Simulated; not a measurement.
# Hg3Pd: the cost of one run

Program: an electronic-structure code. Level of theory: DFT PBE, scalar-relativistic, plane waves, PAW. These are calculated values, not measurements.

## Step 1: The structure to begin with

The structure is cubic, space group Pm-3m (No. 221). The conventional cell has a = 4.365 Å, b = 4.365 Å, c = 4.365 Å, α = 90.00°, β = 90.00°, γ = 90.00°. Around Hg (site symmetry 4/mmm) lie 8 Hg at 3.09 Å and 4 Pd at 3.09 Å. Pd (site symmetry m-3m) has 12 Hg at 3.09 Å as nearest neighbours.

As a file:

```cif
data_structure
_symmetry_space_group_name_H-M 'Pm-3m'
_symmetry_Int_Tables_number 221
_cell_length_a 4.3650
_cell_length_b 4.3650
_cell_length_c 4.3650
_cell_angle_alpha 90.000
_cell_angle_beta 90.000
_cell_angle_gamma 90.000
_cell_volume 83.16
loop_
_atom_site_label
_atom_site_type_symbol
_atom_site_symmetry_multiplicity
_atom_site_Wyckoff_symbol
_atom_site_fract_x
_atom_site_fract_y
_atom_site_fract_z
_atom_site_occupancy
Hg1 Hg 3 c 0.50000 0.00000 0.50000 1
Pd1 Pd 1 a 0.00000 0.00000 0.00000 1
```

The structure comes from the Materials Project (structure only).

## Step 2: A distortion that keeps the symmetry

Against the listed cell: strain xx, yy, zz, yz, xz, xy = -3.7, -3.7, -3.7, +0.0, +0.0, +0.0 %.

Input file input.yaml:

```yaml
crystal:
  lattice:
    - [4.20170087, 0.0, 0.0]
    - [0.0, 4.20170087, 0.0]
    - [0.0, 0.0, 4.20170087]
  atoms:
    - { symbol: Hg, position: [0.5, 0.0, 0.5] }
    - { symbol: Hg, position: [0.0, 0.5, 0.5] }
    - { symbol: Hg, position: [0.5, 0.5, 0.0] }
    - { symbol: Pd, position: [0.0, 0.0, 0.0] }
basis:
  ecutwfc: 420
kpoints:
  mp_grid: { grid: [10, 10, 10] }
hamiltonian:
  xc: pbe
scf:
  occupations: { method: gaussian, width: 0.1 }
output:
  forces: true
  stress: true
  eigenvalues: true
  populations: true
```

Command:

```
> dft run input.yaml --threads 1 --pin off --max-ram 1331MiB --backend cpu --events-out ev --progress --plain --runs-dir out
```

**Question.** How long does this run take on 1 thread of an x86-64 CPU, shared host, and how much memory does it need?

About 21 s, with a peak of 0.44 GiB.
